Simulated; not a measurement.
# KBa3: the cost of one run

Method: DFT PBE, scalar-relativistic, plane waves, PAW.

**1. Starting point**

Symmetry: Fm-3m, No. 225, cubic system. Conventional cell: a = 10.260 Å, b = 10.260 Å, c = 10.260 Å, α = 90.00°, β = 90.00°, γ = 90.00°. K (site symmetry m-3m) is surrounded by 8 Ba at 4.44 Å. Ba (site symmetry -43m) is surrounded by 4 K at 4.44 Å and 4 Ba at 4.44 Å. Ba (site symmetry m-3m) is surrounded by 8 Ba at 4.44 Å.

As a file:

```
K Ba
1.0
     0.00000    5.13017    5.13017
     5.13017    0.00000    5.13017
     5.13017    5.13017    0.00000
K Ba
1 3
Direct
  0.00000 0.00000 0.00000
  0.25000 0.25000 0.25000
  0.75000 0.75000 0.75000
  0.50000 0.50000 0.50000
```

The structure comes from the Materials Project (structure only).

**2. A change within the space group**

The change: strain xx, yy, zz, yz, xz, xy = -0.9, -0.9, -0.9, +0.0, +0.0, +0.0 %.

Contents of input.yaml:

```yaml
crystal:
  lattice:
    - [0.0, 5.0829684728, 5.0829684728]
    - [5.0829684728, 0.0, 5.0829684728]
    - [5.0829684728, 5.0829684728, 0.0]
  atoms:
    - { symbol: K, position: [0.0, 0.0, 0.0] }
    - { symbol: Ba, position: [0.25, 0.25, 0.25] }
    - { symbol: Ba, position: [0.75, 0.75, 0.75] }
    - { symbol: Ba, position: [0.5, 0.5, 0.5] }
basis:
  ecutwfc: 420
kpoints:
  mp_grid: { grid: [8, 8, 8] }
hamiltonian:
  xc: pbe
scf:
  occupations: { method: gaussian, width: 0.1 }
output:
  forces: true
  stress: true
  eigenvalues: true
```

Q: Estimate wall time and peak memory on 1 thread of an Arm CPU, shared host.

About 8.6 s, with a peak of 0.52 GiB.
